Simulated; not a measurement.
# Two attempts at CH3BClFO (SMILES OC(F)BCl)

Wanted: a single-point energy of CH3BClFO, MP2/Sapporo-TZP (density fitting with cc-pVTZ-jkfit, cc-pVTZ-rifit for correlation).

The results are computed with an electronic-structure code.

3 further runs of the same task are left out: 1 for a known fault of the program, 2 set aside as unsound or not needed.

## 1. Starting point

CH3BClFO: 8 atoms, total charge 0, spin state singlet. As SMILES, `OC(F)BCl`. Geometry: relaxed at PBE0-D4/def2-TZVP. This is one conformer, not always the lowest.

Bond lengths: O1–C2 1.377 Å, C2–F3 1.399 Å, C2–B4 1.589 Å, B4–Cl5 1.732 Å, O1–H6 0.962 Å, C2–H7 1.097 Å, B4–H8 1.189 Å. Angles: O1–C2–F3 110.4°, O1–C2–B4 107.3°, F3–C2–B4 107.0°, C2–B4–Cl5 119.9°, O1–C2–H7 112.0°, F3–C2–H7 105.2°, B4–C2–H7 114.8°, C2–O1–H6 109.9°, C2–B4–H8 120.8°, Cl5–B4–H8 119.3°.

## 2. The input as first written

run.yaml

```yaml
crystal:
  periodic: [false, false, false]
  atoms:
    - symbol: O
      position_ang: [-0.045500, 0.346900, 1.395700]
    - symbol: C
      position_ang: [0.458900, 0.058800, 0.147300]
    - symbol: F
      position_ang: [1.315100, -1.045400, 0.209200]
    - symbol: Xx
      position_ang: [-0.767200, -0.356700, -0.774700]
    - symbol: Cl
      position_ang: [-1.105700, 0.541100, -2.217200]
    - symbol: H
      position_ang: [0.620500, 0.802400, 1.920200]
    - symbol: H
      position_ang: [1.073200, 0.877500, -0.246600]
    - symbol: H
      position_ang: [-1.457200, -1.281600, -0.489900]
basis:
  gaussian:
    orbitals: Sapporo-TZP.json
    fitting: {mean_field: cc-pVTZ-jkfit, correlation: cc-pVTZ-rifit}
hamiltonian:
  pseudopotentials: {relativity: none}
correlation:
  method: mp2
  electrons: all
```

The run is started by

```console
$ dft run run.yaml --threads 1 --pin off --max-ram 2610MiB --events-out events.jsonl --progress --plain --runs-dir runs
```

What it wrote:

```text
Error: YAML parse error: error: line 10 column 15: `Xx` is not an element symbol (H … Og, case-exact)
  --> <input>:10:15
   |
 8 |     - symbol: F
 9 |       position_ang: [1.315100, -1.045400, 0.209200]
10 |     - symbol: Xx
   |               ^ `Xx` is not an element symbol (H … Og, case-exact)
11 |       position_ang: [-0.767200, -0.356700, -0.774700]
12 |     - symbol: Cl
   |
```

Run time: 0.02 s. Hardware: 1 thread of Arm Neoverse N1, shared host.

## 3. What went wrong

The program refused the input.

The log says `Error: YAML parse error: error: line 10 column 15: 'Xx' is not an element symbol`. What is wrong: an element symbol is mistyped. The culprit stands in `- symbol: Xx`.

## 4. Second attempt

run.yaml: that of step 2 with these lines changed.

```diff
@@ -9,3 +9,3 @@
       position_ang: [1.315100, -1.045400, 0.209200]
-    - symbol: Xx
+    - symbol: B
       position_ang: [-0.767200, -0.356700, -0.774700]
@@ -28 +28,2 @@
   electrons: all
+output: {orbitals: {seedname: orbitals}}
```

The basis set Sapporo-TZP is read from a file made from the Basis Set Exchange's data (not shown).

The run is started by

```console
$ dft run run.yaml --threads 1 --pin off --max-ram 2610MiB --events-out events.jsonl --progress --plain --runs-dir runs
```

What it wrote:

```text
Warning: RAYON_NUM_THREADS=1 ignored (pool sized by the plan → 1); use --threads N
Functional definition: HF
  name "HF"
  exchange = exact_x
  correlation = 0
527 factors; integrals over basis functions are off by at most 5.3e-1 eV
mean field evaluation 1: about -18995.6347 eV, gradient 3.4e1 eV
mean field evaluation 2: about -18997.6082 eV, gradient 1.9e1 eV
mean field evaluation 4: about -18998.1863 eV, gradient 5.5e-1 eV
mean field -18998.18765544 eV, -698.1705189032 hartree, gradient 1.2e-6 eV, S^2 0.000000; 0 other end points of the search recorded, 0 dependent functions left out
536 factors; their error is unknown
reference -18998.18765544 eV, -698.1705189032 hartree; 24, 24 occupied and 172, 172 virtual orbitals, 536 factors
second order -27.21565919 eV of doubles, -0.00000000 eV of singles
Total energy: -19025.40331462 eV, -699.1706759309 hartree
```

Wall time 5.4 s (1 thread of Arm Neoverse N1, shared host); peak memory 0.25 GiB.

## 5. Results

Level: MP2/Sapporo-TZP (density fitting with cc-pVTZ-jkfit, cc-pVTZ-rifit for correlation).

| quantity | value |
| --- | --- |
| total energy | -699.17068 Eh |
| HOMO energy (Hartree–Fock orbitals) | -12.14 eV |
| LUMO energy (Hartree–Fock orbitals) | 1.96 eV |
| HOMO–LUMO gap (Hartree–Fock orbitals) | 14.11 eV |
| correlation energy | -1000.2 mEh |
